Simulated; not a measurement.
# Te: which structure is lowest, part 4 of 4

Aim: relax 2 candidate structures of Te by the same steps and rank them by energy.

DFT PBE, scalar-relativistic, plane waves, PAW. The steps go on from the part before.

## 8. The relaxation (candidate B)

input.yaml reads:

```yaml
crystal:
  lattice:
    - [0.0, 2.4642485316, 5.6163720362]
    - [2.3399232493, 0.0, 5.6163720362]
    - [2.3399232493, 2.4642485316, 0.0]
  atoms:
    - { symbol: Te, position: [0.1226274331, 0.1226274331, 0.8773725669] }
    - { symbol: Te, position: [0.8773725669, 0.8773725669, 0.1226274331] }
basis:
  ecutwfc: 420
kpoints:
  mp_grid: { grid: [18, 18, 18] }
hamiltonian:
  xc: pbe
scf:
  occupations: { method: gaussian, width: 0.1 }
output:
  forces: true
  stress: true
  eigenvalues: true
relax:
  adjacent_minimum: "off"
  f_tol: 0.01
  max_steps: 80
  cell: { stress_tol: 0.05 }
```

Output:

```text
Warning: RAYON_NUM_THREADS=1 ignored (pool sized by the plan → 1); use --threads N
Engine: dft, x86_64-unknown-linux-gnu
Pseudopotentials: kind: paw
Pseudopotential: Te, paw, valence charge 16, recommended cutoff 420 eV (normal), Te.paw
Functional definition: PBE
  parameter kappa = 0.804
  parameter beta = 0.06672455060314922
  exchange = pbe_x(kappa = kappa, mu = beta*pi^2/3)
  correlation = pbe_c(beta = beta)
Crystal: 2 atoms, lattice volume = 64.770 Å³
Basis set: ecut = 420 eV, 1257 PW (Γ), exchange–correlation on 90×90×48 points (8 copies of the dense FFT grid, shifted against one another)
Bands: 20, of which v1, the nominal top of the filled ones, is band 16 counted from 1 (15 counted from 0)
Symmetry: 8 space group operations
Space group: Fmmm (ITA 69), of the structure as read, at distance tolerance 4.0e-5 Å
k-points: 865 of 5832
Non-local potential: Te, projectors of the file, l = 0: 2, l = 1: 2, l = 2: 2, l = 3: 2
PAW form: soft (Blöchl's): semilocal exchange-correlation on the pseudo side does not see the compensation charge
PAW one-centre angular grid: Te, 590 points (default); XC on 64 Gauss nodes
Initial density: superposition of atomic densities (neutral atoms: chi_scale 0, normalization atom), corrected by the library's trained network
Initial wavefunctions: pseudopotential atomic-orbital guess
Functional: x = pbe(κ = 0.804, μ = 0.2195149727645171), c = pbe(β = 0.06672455060314922)
SCF iter   1: F=—  HF=-13959.608645 eV  |F-HF|=—  |Δ(HF+E_count)|=         —  Δρ=1.46e-3  dr2=1.90e-3  ethr=1.77e-3  ⟨swp⟩=6.2  Hψ=88162  notcnv=0
preconditioner: auto → LDOS  [metal: Δε(μ)=0.004 eV  Ē_g=9.315 eV  σ=0.100 eV  W_gap=0.02  n_scr=12 (ndim 8)  ℏωp=16.0 eV  f_vac=0.012  D(μ)=1.46/eV (n_scr^D=10)  β→1.0]
SCF iter   2: F=—  HF=-13959.608508 eV  |F-HF|=—  |Δ(HF+E_count)|=   1.37e-4  Δρ=8.60e-4  dr2=8.91e-4  ethr=5.92e-6  ⟨swp⟩=2.0  Hψ=38255  notcnv=0  defer=2
SCF iter   3: F=—  HF=-13959.608294 eV  |F-HF|=—  |Δ(HF+E_count)|=   2.14e-4  Δρ=3.60e-4  dr2=1.32e-4  ethr=2.78e-6  ⟨swp⟩=2.0  Hψ=31073  notcnv=0  defer=2
SCF iter   4: F=—  HF=-13959.608273 eV  |F-HF|=—  |Δ(HF+E_count)|=   2.07e-5  Δρ=7.23e-5  dr2=2.83e-6  ethr=4.13e-7  ⟨swp⟩=2.0  Hψ=31052  notcnv=0  defer=2
SCF iter   5: F=—  HF=-13959.608275 eV  |F-HF|=—  |Δ(HF+E_count)|=   1.55e-6  Δρ=2.07e-5  dr2=3.60e-7  ethr=8.84e-9  ⟨swp⟩=2.0  Hψ=31172  notcnv=0  defer=2
SCF iter   6: F=-13959.608275 eV  HF=-13959.608275 eV  |F-HF|=6.84e-10  |Δ(HF+E_count)|=   1.81e-7  Δρ=5.49e-6  dr2=1.79e-8  ethr=3.13e-10  ⟨swp⟩=7.4  Hψ=86660  notcnv=0
SCF 1 converged in 6 iterations: F = -13959.608275 eV  dr2 = 1.79e-8
relax step   1: F+E_penalty+E_count = -13959.60827490 eV  Δ(F+E_penalty+E_count) = +0.000e0 eV  max|allowed force component| = 9.012e-2 eV/Å  Δτ_max = 0.0000 Å  P = +0.445 GPa  Ω = 64.770 Å³  (6 SCF iters, dr2 threshold 1.00e-7 eV, accepted)
Crystal: 2 atoms, lattice volume = 65.925 Å³
Basis set: ecut = 420 eV, 1289 PW (Γ), exchange–correlation on 90×90×48 points (8 copies of the dense FFT grid, shifted against one another)
Initial density: handed on by an earlier stage of this run
Initial wavefunctions: those handed on with the density
iter 1 solved again at ethr=7.82e-7 eV; its pass at ethr=3.10e-3 eV (dr2=2.50e-4 eV) is discarded
SCF iter   1: F=—  HF=-13959.612486 eV  |F-HF|=—  |Δ(HF+E_count)|=         —  Δρ=6.62e-4  dr2=2.82e-4  ethr=7.82e-7  ⟨swp⟩=2.1  Hψ=116296  notcnv=0
preconditioner: auto → LDOS  [metal: Δε(μ)=0.001 eV  Ē_g=9.247 eV  σ=0.100 eV  W_gap=0.00  n_scr=12 (ndim 8)  ℏωp=15.8 eV  f_vac=0.010  D(μ)=1.63/eV (n_scr^D=10)  β→1.0]
SCF iter   2: F=—  HF=-13959.612487 eV  |F-HF|=—  |Δ(HF+E_count)|=   1.43e-6  Δρ=2.38e-4  dr2=6.17e-5  ethr=7.82e-7  ⟨swp⟩=3.0  Hψ=32810  notcnv=0
SCF iter   3: F=—  HF=-13959.612484 eV  |F-HF|=—  |Δ(HF+E_count)|=   3.56e-6  Δρ=1.38e-4  dr2=2.08e-5  ethr=1.93e-7  ⟨swp⟩=2.0  Hψ=31239  notcnv=0
SCF iter   4: F=—  HF=-13959.612479 eV  |F-HF|=—  |Δ(HF+E_count)|=   4.74e-6  Δρ=3.43e-5  dr2=1.24e-6  ethr=6.51e-8  ⟨swp⟩=2.2  Hψ=31175  notcnv=0
SCF iter   5: F=-13959.612479 eV  HF=-13959.612479 eV  |F-HF|=3.41e-8  |Δ(HF+E_count)|=   9.33e-8  Δρ=8.22e-6  dr2=6.26e-8  ethr=6.25e-10  ⟨swp⟩=4.4  Hψ=84559  notcnv=0
SCF 2 converged in 5 iterations: F = -13959.612479 eV  dr2 = 6.26e-8
relax step   2: F+E_penalty+E_count = -13959.61247906 eV  Δ(F+E_penalty+E_count) = -4.204e-3 eV  max|allowed force component| = 3.128e-2 eV/Å  Δτ_max = 0.0136 Å  P = -0.258 GPa  Ω = 65.925 Å³  energy of the carried Pulay correction = -1.862e-4 eV  (5 SCF iters, dr2 threshold 2.00e-7 eV, accepted)
Crystal: 2 atoms, lattice volume = 65.775 Å³
Basis set: ecut = 420 eV, 1305 PW (Γ), exchange–correlation on 90×90×48 points (8 copies of the dense FFT grid, shifted against one another)
iter 1 solved again at ethr=1.39e-6 eV; its pass at ethr=3.10e-3 eV (dr2=4.44e-4 eV) is discarded
SCF iter   1: F=—  HF=-13959.622248 eV  |F-HF|=—  |Δ(HF+E_count)|=         —  Δρ=9.49e-4  dr2=4.38e-4  ethr=1.39e-6  ⟨swp⟩=2.1  Hψ=115898  notcnv=0
preconditioner: auto → Kerker (q_TF=auto, 2.420 Å⁻¹)  [metal: Δε(μ)=0.001 eV  Ē_g=9.252 eV  σ=0.100 eV  W_gap=0.00  n_scr=12 (ndim 8)  ℏωp=15.9 eV  f_vac=0.008  D(μ)=1.39/eV (n_scr^D=10)]
SCF iter   2: F=—  HF=-13959.622304 eV  |F-HF|=—  |Δ(HF+E_count)|=   5.58e-5  Δρ=6.11e-4  dr2=2.05e-4  ethr=1.37e-6  ⟨swp⟩=1.0  Hψ=17300  notcnv=0
SCF iter   3: F=—  HF=-13959.622359 eV  |F-HF|=—  |Δ(HF+E_count)|=   5.55e-5  Δρ=7.80e-5  dr2=9.27e-6  ethr=6.41e-7  ⟨swp⟩=2.2  Hψ=20799  notcnv=0
SCF iter   4: F=—  HF=-13959.622364 eV  |F-HF|=—  |Δ(HF+E_count)|=   4.74e-6  Δρ=2.06e-5  dr2=9.81e-7  ethr=2.90e-8  ⟨swp⟩=2.0  Hψ=22145  notcnv=0
SCF iter   5: F=-13959.622364 eV  HF=-13959.622364 eV  |F-HF|=1.54e-8  |Δ(HF+E_count)|=   4.51e-8  Δρ=9.37e-6  dr2=1.18e-7  ethr=6.25e-10  ⟨swp⟩=6.5  Hψ=74989  notcnv=0
SCF 3 converged in 5 iterations: F = -13959.622364 eV  dr2 = 1.18e-7
relax step   3: F+E_penalty+E_count = -13959.62236394 eV  Δ(F+E_penalty+E_count) = -9.885e-3 eV  max|allowed force component| = 7.508e-2 eV/Å  Δτ_max = 0.0113 Å  P = -0.308 GPa  Ω = 65.775 Å³  energy of the carried Pulay correction = -1.623e-4 eV  (5 SCF iters, dr2 threshold 2.00e-7 eV, accepted)
[... 11 lines left out ...]
relax step   4: F+E_penalty+E_count = -13959.63750304 eV  Δ(F+E_penalty+E_count) = -1.514e-2 eV  max|allowed force component| = 8.815e-2 eV/Å  Δτ_max = 0.0132 Å  P = -0.298 GPa  Ω = 65.578 Å³  energy of the carried Pulay correction = -1.307e-4 eV  (6 SCF iters, dr2 threshold 2.00e-7 eV, accepted)
[... 12 lines left out ...]
relax step   5: F+E_penalty+E_count = -13959.63366586 eV  Δ(F+E_penalty+E_count) = +3.837e-3 eV  max|allowed force component| = 2.390e-1 eV/Å  Δτ_max = 0.0827 Å  P = -0.255 GPa  Ω = 62.795 Å³  energy of the carried Pulay correction = +3.277e-4 eV  (7 SCF iters, dr2 threshold 2.00e-7 eV, rejected (line search))
[... 16 lines left out ...]
relax step   6: F+E_penalty+E_count = -13959.64892646 eV  Δ(F+E_penalty+E_count) = -1.142e-2 eV  max|allowed force component| = 4.786e-2 eV/Å  Δτ_max = 0.0125 Å  P = -0.095 GPa  Ω = 64.373 Å³  energy of the carried Pulay correction = +6.482e-5 eV  (10 SCF iters, accepted)
[... 10 lines left out ...]
relax step   7: F+E_penalty+E_count = -13959.64895528 eV  Δ(F+E_penalty+E_count) = -2.882e-5 eV  max|allowed force component| = 3.268e-2 eV/Å  Δτ_max = 0.0176 Å  P = +0.171 GPa  Ω = 64.545 Å³  energy of the carried Pulay correction = +3.661e-5 eV  (5 SCF iters, dr2 threshold 1.43e-7 eV, accepted)
[... 10 lines left out ...]
relax step   8: F+E_penalty+E_count = -13959.64919613 eV  Δ(F+E_penalty+E_count) = -2.409e-4 eV  max|allowed force component| = 5.155e-3 eV/Å  Δτ_max = 0.0066 Å  P = -0.131 GPa  Ω = 64.795 Å³  energy of the carried Pulay correction = -4.076e-6 eV  (5 SCF iters, dr2 threshold 1.33e-7 eV, accepted)
[... 8 lines left out ...]
relax step   9: F+E_penalty+E_count = -13959.64936137 eV  Δ(F+E_penalty+E_count) = -1.652e-4 eV  max|allowed force component| = 1.885e-3 eV/Å  Δτ_max = 0.0012 Å  P = +0.010 GPa  Ω = 64.544 Å³  energy of the carried Pulay correction = +3.682e-5 eV  (4 SCF iters, dr2 threshold 8.08e-8 eV, accepted)
Initial wavefunctions: pseudopotential atomic-orbital guess (no wavefunctions were taken with the density)
iter 1 solved again at ethr=3.94e-7 eV; its pass at ethr=3.10e-3 eV (dr2=1.26e-4 eV) is discarded
SCF iter   1: F=—  HF=-13959.648863 eV  |F-HF|=—  |Δ(HF+E_count)|=         —  Δρ=2.86e-4  dr2=1.48e-6  ethr=3.94e-7  ⟨swp⟩=3.0  Hψ=128284  notcnv=0
preconditioner: auto → Kerker (q_TF=auto, 2.427 Å⁻¹)  [metal: Δε(μ)=0.006 eV  Ē_g=9.316 eV  σ=0.100 eV  W_gap=0.03  n_scr=12 (ndim 8)  ℏωp=16.0 eV  f_vac=0.006  D(μ)=1.46/eV (n_scr^D=10)]
SCF iter   2: F=—  HF=-13959.649291 eV  |F-HF|=—  |Δ(HF+E_count)|=   4.28e-4  Δρ=1.46e-4  dr2=4.09e-7  ethr=4.61e-9  ⟨swp⟩=2.0  Hψ=22277  notcnv=0
SCF iter   3: F=—  HF=-13959.649435 eV  |F-HF|=—  |Δ(HF+E_count)|=   1.44e-4  Δρ=3.47e-6  dr2=1.56e-8  ethr=1.28e-9  ⟨swp⟩=2.0  Hψ=22602  notcnv=0
SCF iter   4: F=—  HF=-13959.649435 eV  |F-HF|=—  |Δ(HF+E_count)|=   1.05e-8  Δρ=1.41e-6  dr2=4.84e-9  ethr=4.86e-11  ⟨swp⟩=2.0  Hψ=20174  notcnv=0
SCF iter   5: F=—  HF=-13959.649435 eV  |F-HF|=—  |Δ(HF+E_count)|=   1.85e-9  Δρ=4.94e-7  dr2=2.28e-10  ethr=1.51e-11  ⟨swp⟩=2.0  Hψ=20863  notcnv=0
SCF iter   6: F=-13959.649435 eV  HF=-13959.649435 eV  |F-HF|=7.28e-12  |Δ(HF+E_count)|=  6.18e-11  Δρ=8.75e-8  dr2=9.33e-12  ethr=1.00e-12  ⟨swp⟩=5.3  Hψ=90962  notcnv=0
SCF 10 converged in 6 iterations: F = -13959.649435 eV  dr2 = 9.33e-12
relax step  10: F+E_penalty+E_count = -13959.64943533 eV  Δ(F+E_penalty+E_count) = -7.396e-5 eV  max|allowed force component| = 2.058e-3 eV/Å  Δτ_max = 0.0000 Å  P = +0.009 GPa  Ω = 64.544 Å³  stress off target by 1.86e-2 GPa  SCF on the basis re-selected at this cell (its energy is not comparable with the rows above)  (6 SCF iters)
basis re-selected at this cell: Δ(F+E_penalty+E_count) = -7.396e-5 eV, ΔP = -0.001 GPa vs the last step (what re-selecting the basis moved, of the pressure what is left beyond the Pulay correction that the steps carried, after the strain that the cell walked since its last selection, with what the two solves' SCF thresholds leave and, on support functions, any second-order correction that the steps lacked; it is no measure of the basis error at this ecutwfc). This SCF's stress stands 1.86e-2 GPa from its target on what of the cell is left free (relax.cell.stress_tol is 5.00e-2 GPa) and its largest allowed force component is 2.06e-3 eV/Å (relax.f_tol is 1.00e-2 eV/Å): within both
SCF converged after 6 iterations
Free energy (F): -13959.649435 eV
Harris-Foulkes:  -13959.649435 eV  (|F-HF|=7.28e-12)
Internal energy: -13959.642138 eV  (E = F + TS)
E sigma→0 (E₀):  -13959.645787 eV
Entropy (-TS):   -0.007297 eV (-3.648 meV/atom)
Fermi energy:    9.635447 eV
--- Per-component energies (eV) ---
  E_band       = -509.956388
  E_kinetic    = 359.524992
  E_local      = -2385.123531  (includes V_loc(G=0)·N_el)
  E_nonlocal   = -621.082409
  E_hartree    = 1551.263313
  E_xc         = -247.883131
  E_vxc        = -207.262534  (∫ρ·V_xc dr)
  E_paw        = -9323.785664  (= ΣΔE_a)
  E_vpaw       = -758.539190  (= ΣTr[D̂ρ^β])
  E_aug_tail   = -0.000353  (compensation charges beyond the density's cutoff)
  E_ewald      = -3292.555356
  E_smearing   = -0.007297  (= −TS)
  E_closure    = -0.000000  (closes the sum)
  Σ components = -13959.649435   (vs F -13959.649435, Δ=0.00e0)
--- Forces (eV/Å), atoms counted from 1 ---
  atom   1  Te     0.00000000     0.00000000    -0.00205757
  atom   2  Te     0.00000000     0.00000000     0.00205757
  max |Σ_I F_I| component: 0.00e0 eV/Å
--- Stress (GPa, compression-positive) ---
       -0.008021       0.000000       0.000000
        0.000000       0.016259       0.000000
        0.000000       0.000000       0.018645
  P = ⅓ Tr σ = 0.0090 GPa (0.090 kbar)
--- Band table (eV; the first three rows and the last of 865) ---
  k-point 0: bands = ["-27.9059", "-27.8402", "-27.8382", "-27.8247", "-27.8201", "-27.8200", "-27.8182", "-27.8181", "-27.7744", "-27.7720", "-4.1304", "-1.9993", "3.6038", "10.7556", "10.7945", "11.1756", "11.2963", "11.3433", "15.9282", "15.9699"]
  k-point 1: bands = ["-27.9055", "-27.8404", "-27.8384", "-27.8244", "-27.8202", "-27.8189", "-27.8183", "-27.8169", "-27.7747", "-27.7724", "-4.0934", "-1.9729", "3.6513", "10.3666", "10.7964", "10.8073", "11.3088", "11.3640", "15.9671", "16.3754"]
  k-point 2: bands = ["-27.9044", "-27.8414", "-27.8387", "-27.8238", "-27.8209", "-27.8184", "-27.8156", "-27.8131", "-27.7758", "-27.7735", "-3.9838", "-1.8950", "3.7915", "9.4240", "9.9702", "10.8583", "11.2685", "11.4820", "16.0278", "16.7295"]
  k-point 864: bands = ["-27.9052", "-27.8424", "-27.8406", "-27.8255", "-27.8206", "-27.8178", "-27.8174", "-27.8158", "-27.7739", "-27.7725", "-3.6820", "-2.8638", "6.0198", "7.4815", "10.2767", "10.3218", "12.0143", "12.0527", "15.2636", "15.3629"]
--- Relaxed structure (9 steps of the walk, 8 accepted, 1 SCFs on fresh bases) ---
  F+E_penalty+E_count = -13959.64943533 eV   max|allowed force component| = 2.058e-3 eV/Å   (the final SCF, on the basis selected at the relaxed cell)
  cell:  # Å, volume = 64.5442 Å³
    - [0.0, 2.2870968275334875, 6.110211093965707]
    - [2.3093327519343414, 0.0, 6.110211093965707]
    - [2.3093327519343414, 2.2870968275334875, 0.0]
  atoms:
    - { symbol: Te, position: [0.11946778538421522, 0.11946778538421522, 0.8805322146157848] }
    - { symbol: Te, position: [0.8805322146157849, 0.8805322146157849, 0.1194677853842151] }
```

It took 8 min on 1 thread of an x86-64 CPU, shared host; peak memory 1.2 GiB.

Step by step:

```
step  energy from step 1 (eV/cell)  largest force component (eV/Å)  pressure (GPa)  volume (Å³)
   1                        0.0000                          0.0901            0.44        64.77
   2                       -0.0042                          0.0313           -0.26        65.92
   3                       -0.0141                          0.0751           -0.31        65.77
   4                       -0.0292                          0.0881           -0.30        65.58
   5                       -0.0254                          0.2390           -0.26        62.79
   6                       -0.0407                          0.0479           -0.10        64.37
   7                       -0.0407                          0.0327            0.17        64.55
   8                       -0.0409                          0.0052           -0.13        64.79
   9                       -0.0411                          0.0019            0.01        64.54
  10                       -0.0412                          0.0021            0.01        64.54
```

Step 1 is the start. Step 10 repeats the geometry before it on a plane-wave basis chosen anew for that cell, so its energy need not be comparable with the rows above. The walk judges its steps with a correction for the finite basis (Pulay term) that this column leaves out, so accepted steps can climb here and lower ones be refused.

Lengths and angles in the start's conventional setting:

|  | before | after | change |
| --- | --- | --- | --- |
| a (Å) | 4.680 | 4.619 | -1.3 % |
| b (Å) | 4.928 | 4.574 | -7.2 % |
| c (Å) | 11.233 | 12.220 | +8.8 % |
| volume (Å³/atom) | 32.38 | 32.27 | -0.3 % |
| shortest distance (Å) | 2.755 | 2.920 | +6.0 % |
| space group (0.01 Å) | Fmmm | Fmmm | same |

Forces and stress were held to the start's 8 operations: a distortion of lower symmetry was not tested.

## 9. What came out

This closing draws on all 4 parts.

Rows marked E are candidates relaxed earlier by the same steps.

```
candidate                                    start  space group at the end  atoms  volume (Å³/atom)  energy above the lowest (meV/atom)  gap on the mesh (eV)
        A                 P type (P4/mmm, No. 123)                  P4/mmm      1             32.78                                 0.0                  0.00
        B                    C type (Fmmm, No. 69)                    Fmmm      2             32.27                                88.3                  0.00
       E1  simple hexagonal type (P6/mmm, No. 191)                  P6/mmm      1             31.13                               173.3                  0.00
       E2        graphite type (P6_3/mmc, No. 194)                P6_3/mmc      4             37.62                               284.7                  0.00
```

A (P4/mmm) is lowest, 88 meV/atom under B. The ranking holds among these candidates alone. Spin-orbit coupling is left out for Te.
